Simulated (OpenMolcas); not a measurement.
# A workflow on Si2H2OF2 (SMILES F[Si]1(F)O[SiH2]1), part 2 of 3

OpenMolcas 26.06.

## 5. An energy scan at SC-NEVPT2(2,2)/ANO-R1 (sfX2C, RICD fitting, pt2 variant SC-NEVPT2) (run 4)

Input file step4.inp:

```
>>> COPY $CurrDir/step2.RasOrb $Project.RasOrb
>>> ForEach K in (1, 2, 3, 4, 5, 6, 7, 8, 9)

&GATEWAY
 COORD=$CurrDir/point$K.xyz
 BASIS=ANO-R1
 GROUP=NoSym
 RICD

&SEWARD

&RASSCF
 FILEORB=$Project.RasOrb
 SPIN=1
 NACTEL=2 0 0
 INACTIVE=27
 RAS2=2
 ORBLISTING=Nothing

&CASPT2
 SC-NEVPT2
 FROZEN=13
>>> EndDo
```

On the command line:

```
$ export MOLCAS_MEM=1860
$ pymolcas step4.inp > step4.log
```

The log of the run:

```text
--- Start Module: gateway ---

                                              &GATEWAY

                       available to each process: 1.9 GB of memory, 1 thread

++    Symmetry information:
      ---------------------

                    Character Table for C1

                             E
                    a        1  x, y, xy, Rz, z, xz, Ry, yz, Rx, I
--

++    Basis set information:
      ----------------------

      Basis set label: F.ANO-R...3S2P1D.

      Electronic valence basis set:
      ------------------
      Associated Effective Charge   9.000000 au
      Associated Actual Charge      9.000000 au
      Nuclear Model: Finite nucleus - Gaussian distribution
        Gaussian exponent, Xi/bohr**(-2):  5.35469E+08

      Shell  nPrim  nBasis  Cartesian Spherical Contaminant
         s      13       3        X
         p       8       2        X
         d       4       1                 X

      Basis set label: SI.ANO-R...4S3P1D.

      Electronic valence basis set:
      ------------------
      Associated Effective Charge  14.000000 au
      Associated Actual Charge     14.000000 au
      Nuclear Model: Finite nucleus - Gaussian distribution
        Gaussian exponent, Xi/bohr**(-2):  4.34677E+08

      Shell  nPrim  nBasis  Cartesian Spherical Contaminant
         s      16       4        X
         p      11       3        X
         d       7       1                 X

      Basis set label: F.ANO-R...3S2P1D.

      Electronic valence basis set:
      ------------------
      Associated Effective Charge   9.000000 au
      Associated Actual Charge      9.000000 au
      Nuclear Model: Finite nucleus - Gaussian distribution
        Gaussian exponent, Xi/bohr**(-2):  5.35469E+08

      Shell  nPrim  nBasis  Cartesian Spherical Contaminant
         s      13       3        X
         p       8       2        X
         d       4       1                 X

      Basis set label: O.ANO-R...3S2P1D.

      Electronic valence basis set:
      ------------------
      Associated Effective Charge   8.000000 au
      Associated Actual Charge      8.000000 au
      Nuclear Model: Finite nucleus - Gaussian distribution
        Gaussian exponent, Xi/bohr**(-2):  5.86314E+08

      Shell  nPrim  nBasis  Cartesian Spherical Contaminant
         s      13       3        X
         p       8       2        X
         d       4       1                 X

      Basis set label: SI.ANO-R...4S3P1D.

      Electronic valence basis set:
      ------------------
      Associated Effective Charge  14.000000 au
      Associated Actual Charge     14.000000 au
      Nuclear Model: Finite nucleus - Gaussian distribution
        Gaussian exponent, Xi/bohr**(-2):  4.34677E+08

      Shell  nPrim  nBasis  Cartesian Spherical Contaminant
         s      16       4        X
         p      11       3        X
         d       7       1                 X

      Basis set label: H.ANO-R...2S1P.

      Electronic valence basis set:
      ------------------
      Associated Effective Charge   1.000000 au
      Associated Actual Charge      1.000000 au
      Nuclear Model: Finite nucleus - Gaussian distribution
        Gaussian exponent, Xi/bohr**(-2):  2.12482E+09

      Shell  nPrim  nBasis  Cartesian Spherical Contaminant
         s       7       2        X
         p       4       1        X
--

++    Molecular structure info:
      -------------------------

                    ************************************************
                    **** Cartesian Coordinates / bohr, angstrom ****
                    ************************************************

     Center  Label                x              y              z                     x              y              z
        1      F1               0.728833      -2.935992       2.934440              0.385682      -1.553660       1.552839
        2      SI2              0.071621      -1.938859       0.529312              0.037900      -1.026000       0.280100
        3      F3              -0.366985      -4.323693      -1.207724             -0.194200      -2.288000      -0.639100
        4      O4               2.085313       0.147210      -0.608681              1.103500       0.077900      -0.322100
        5      SI5             -0.575989       2.000464      -0.439928             -0.304800       1.058600      -0.232800
        6      H6              -0.382292       4.136233       1.360603             -0.202300       2.188800       0.720000
        7      H7              -1.517072       2.896572      -2.920572             -0.802800       1.532800      -1.545500

                    ***************************************
                    *    InterNuclear Distances / bohr    *
                    ***************************************

               1 F1            2 SI2           3 F3            4 O4            5 SI5           6 H6
    1 F1       0.000000
    2 SI2      2.685301        0.000000
    3 F3       4.503783        2.982801        0.000000
    4 O4       4.888750        3.114750        5.134354        0.000000
    5 SI5      6.120255        4.108174        6.374022        3.247392        0.000000
    6 H6       7.329933        6.148481        8.841204        5.087185        2.800167        0.000000
    7 H7       8.564115        6.148743        7.509247        5.087338        2.800400        4.599233

               7 H7
    7 H7       0.000000

                    *******************************************
                    *    InterNuclear Distances / angstrom    *
                    *******************************************

[... 149 lines left out ...]
                                         RASSCF iterations: Energy and convergence statistics
[... 22 lines left out ...]
      conf/sym  11     Coeff  Weight
[... 24 lines left out ...]
      Final state energy(ies):
[... 97 lines left out ...]
      Spin density orbitals for root   1 are written to the SPDORB.1 file
[... 93 lines left out ...]
      Reference energy:        -854.4485530741
[... 16 lines left out ...]
      Total energy:            -855.1742417404
[... 323 lines left out ...]
      Convergence after 23 iterations
[... 16 lines left out ...]
      Natural orbitals and occupation numbers for root  1
[... 23 lines left out ...]
::    RASSCF root number  1 Total energy:   -854.47319913
[... 105 lines left out ...]
 ###    WARNING: User changed nr of frozen orbitals.                         ###
[... 84 lines left out ...]
      Total energy:            -855.1969987139
[... 15 lines left out ...]
      Reference weight:           0.83454
[... 328 lines left out ...]
      Note: transformation to natural orbitals
[... 12 lines left out ...]
      *                                                    Final results                                                     *
[... 20 lines left out ...]
      Von Neumann Entropy (Root   1) =  0.07981
[... 149 lines left out ...]
      Imaginary shift                            0.00
[... 40 lines left out ...]
      Reference weight:           0.83264
[... 27 lines left out ...]
::    SC-NEVPT2 Root  1     Total energy:   -855.18362406
[... 317 lines left out ...]
      printout of CI-coefficients larger than  0.05 for root  1
[... 12 lines left out ...]
++    Final optimization conditions:
[... 46 lines left out ...]
      Dipole Moment (debye):
[... 138 lines left out ...]
 Compute H0 matrices for state    1
[... 29 lines left out ...]
  FINAL SC-NEVPT2 RESULT:
[... 248 lines left out ...]
      Nuclear repulsion energy =  287.33916008
[... 90 lines left out ...]
      energy=    -854.361499
[... 15 lines left out ...]
      RASSCF energy for state  1                   -854.36149914
[... 105 lines left out ...]
      Natural orbitals for root   1 are written to the RASORB.1 file
[... 92 lines left out ...]
  FINAL PC-NEVPT2 RESULT:
[... 15 lines left out ...]
      Reference energy:        -854.3614991359
[... 315 lines left out ...]
                                         RASSCF iterations: Energy and convergence statistics
[... 22 lines left out ...]
      conf/sym  11     Coeff  Weight
[... 24 lines left out ...]
      Final state energy(ies):
[... 95 lines left out ...]
      Spin density orbitals for root   1 are written to the SPDORB.1 file
[... 93 lines left out ...]
      Reference energy:        -854.3121100934
[... 16 lines left out ...]
      Total energy:            -855.0078329125
[... 322 lines left out ...]
      Convergence after 19 iterations
[... 16 lines left out ...]
      Natural orbitals and occupation numbers for root  1
[... 23 lines left out ...]
::    RASSCF root number  1 Total energy:   -854.28700520
[... 104 lines left out ...]
 ###    WARNING: User changed nr of frozen orbitals.                         ###
[... 84 lines left out ...]
      Total energy:            -854.9720879778
[... 15 lines left out ...]
      Reference weight:           0.83500
[... 328 lines left out ...]
      Note: transformation to natural orbitals
[... 12 lines left out ...]
      *                                                    Final results                                                     *
[... 20 lines left out ...]
      Von Neumann Entropy (Root   1) =  0.97962
[... 149 lines left out ...]
      Imaginary shift                            0.00
[... 40 lines left out ...]
      Reference weight:           0.83545
[... 27 lines left out ...]
::    SC-NEVPT2 Root  1     Total energy:   -854.96023554
[... 317 lines left out ...]
      printout of CI-coefficients larger than  0.05 for root  1
[... 12 lines left out ...]
++    Final optimization conditions:
[... 46 lines left out ...]
      Dipole Moment (debye):
[... 17 lines left out ...]
++    Static properties:
      ------------------

      LoProp Charges per center

                   F1       SI2      F3       O4       SI5      H6       H7
      Nuclear      9.0000  14.0000   9.0000   8.0000  14.0000   1.0000   1.0000
      Electronic  -9.0004 -13.1713  -9.4584  -8.7492 -13.4974  -1.0623  -1.0610

      Total       -0.0004   0.8287  -0.4584  -0.7492   0.5026  -0.0623  -0.0610
--

      Natural Bond Order analysis for root number:  1

++    Natural Bond Order analysis
      ---------------------------
      Based on LoProp computed density
      -------------------------------------------------------------------------------------
      Atom A       Atom B       Bond Order | Atom A       Atom B       Bond Order
        SI5          H6             0.799  |   SI5          H7             0.801
      -------------------------------------------------------------------------------------
      NBO located      3.200 electrons involved in    2 bonds.
      NBO located      1.000 non-bonded electrons on atom F1
      NBO located      1.001 non-bonded electrons on atom F1
      NBO located      0.994 non-bonded electrons on atom SI2
      NBO located      1.000 non-bonded electrons on atom SI2
      NBO located      0.997 non-bonded electrons on atom SI2
      NBO located      0.999 non-bonded electrons on atom SI2
      NBO located      0.999 non-bonded electrons on atom SI2
      NBO located      1.000 non-bonded electrons on atom F3
      NBO located      1.006 non-bonded electrons on atom F3
      NBO located      0.999 non-bonded electrons on atom O4
      NBO located      1.005 non-bonded electrons on atom O4
      NBO located      0.980 non-bonded electrons on atom SI5
      NBO located      0.992 non-bonded electrons on atom SI5
      NBO located      1.000 non-bonded electrons on atom SI5
      NBO located      0.998 non-bonded electrons on atom SI5
      NBO located      0.999 non-bonded electrons on atom SI5
      The remaining   10.961 electrons are to be considered as diffuse
--

--

      Average orbitals are written to the RASORB file
      Natural orbitals for root   1 are written to the RASORB.1 file
      Spin density orbitals for root   1 are written to the SPDORB.1 file

--- Stop Module: rasscf /rc=_RC_ALL_IS_WELL_ ---
--- Module rasscf spent 6 seconds ---

--- Start Module: caspt2 ---

                                              &CASPT2

                       available to each process: 1.9 GB of memory, 1 thread

 ###############################################################################
 ###    WARNING: User changed nr of frozen orbitals.                         ###
 ###############################################################################

++    Wave function specifications:
      -----------------------------

      Number of closed shell electrons          28
      Number of electrons in active shells       2
      Max number of holes in RAS1 space          0
      Max number of electrons in RAS3 space      0
      Number of inactive orbitals               14
      Number of active orbitals                  2
      Number of secondary orbitals              59
      Spin quantum number                      0.0
      State symmetry                             1
      Number of CSFs                             3
      Number of CASSCF root(s) available         1
      NEVPT2 state passed to geometry opt.       1
      A file JOBMIX will be created
      This is a CASSCF or RASSCF reference function
--

++    Orbital specifications:
      -----------------------

      Symmetry species                           1
                                                 a
      Frozen orbitals                           13
      Inactive orbitals                         14
      Active orbitals                            2
      Secondary orbitals                        59
      Deleted orbitals                           0
      Number of basis functions                 88
--

++    NEVPT2 specifications:
      ----------------------

      Type of calculation                        SS-NEVPT2
      Internal contraction for energies          partially and strongly contracted
                                                 (PC-NEVPT2 and SC-NEVPT2)
      Denominator threshold for SC-NEVPT2        1.00E-09
      Fock operator                              state-specific
      0th-order Hamiltonian                      DYALL
      IPEA shift                                 0.00
      Real shift                                 0.00
      Imaginary shift                            0.00
      The input orbitals will be transformed to quasi-canonical
--

--------------------------------------------------------------------------------
 Estimated memory requirements:
  POLY3 :                   250070
  RHS:                      644200
  SIGMA :                   621700
  PRPCTL:                        0
 Available workspace:    232485918

++ NEVPT2 computation for group   1

********************************************************************************
 Multi-State initialization phase begins for group   1
--------------------------------------------------------------------------------
********************************************************************************
 Compute H0 matrices for state    1
--------------------------------------------------------------------------------
--------------------------------------------------------------------------------
 H0 matrices have been computed.

********************************************************************************
  NEVPT2 EQUATION SOLUTION
--------------------------------------------------------------------------------

  Total nr of NEVPT2 parameters:
   Before reduction:      476766
   After  reduction:      467472

 Variance of |WF0>:       3.0634441685
-----------------------------------------------------------------------------------------------------------------------------

  FINAL PC-NEVPT2 RESULT:

      Reference energy:        -854.2778370195
      E2 (Non-variational):      -0.6800871473
      E2 (Variational):          -0.6800871473
      Total energy:            -854.9579241668
      Residual norm:              0.0000000000
      Reference weight:           0.83563

      Contributions to the PC-NEVPT2 correlation energy
      Active & Virtual Only:         -0.0000081089
      One Inactive Excited:          -0.0695807433
      Two Inactive Excited:          -0.6104982952

  FINAL SC-NEVPT2 RESULT:

      Reference energy:        -854.2778370195
      E2 (Non-variational):      -0.6800821341
      E2 (Variational):          -0.6800821341
      Total energy:            -854.9579191535
      Residual norm:              0.0000000000
      Reference weight:           0.83564

      Contributions to the SC-NEVPT2 correlation energy
      Active & Virtual only:         -0.0000081534
      One Inactive Excited:          -0.0695757297
      Two Inactive Excited:          -0.6104982510

   (Skip denominator check etc. with SC-NEVPT2 wavefunction)

   (Skipping property calculation,
    use PROP keyword to activate)
--

  Total SC-NEVPT2 energies:
::    SC-NEVPT2 Root  1     Total energy:   -854.95791915

  A NEW JOBIPH FILE NAMED 'JOBMIX' IS PREPARED.
********************************************************************************
--- Stop Module: caspt2 /rc=_RC_ALL_IS_WELL_ ---
--- Module caspt2 spent 1 second ---

>>> END FOREACH

.##################.
.# Happy landing! #.
.##################.

    Timing: Wall=182.02 User=166.25 System=14.30
```

Wall time 3.1 min (1 thread of AMD EPYC 7R43 (Zen 3), shared host); peak memory 0.086 GiB.

The scan, from its lowest point:

| Si2–F1 (Å) | energy (kJ/mol) |
| --- | --- |
| 1.421 | 59.4 |
| 1.578 | 0.0 |
| 1.736 | 34.8 |
| 1.973 | 155.5 |
| 2.289 | 330.9 |
| 2.683 | 496.3 |
| 3.157 | 590.5 |
| 3.788 | 621.3 |
| 4.735 | 627.4 |

(Part 2 of 3 ends here.)
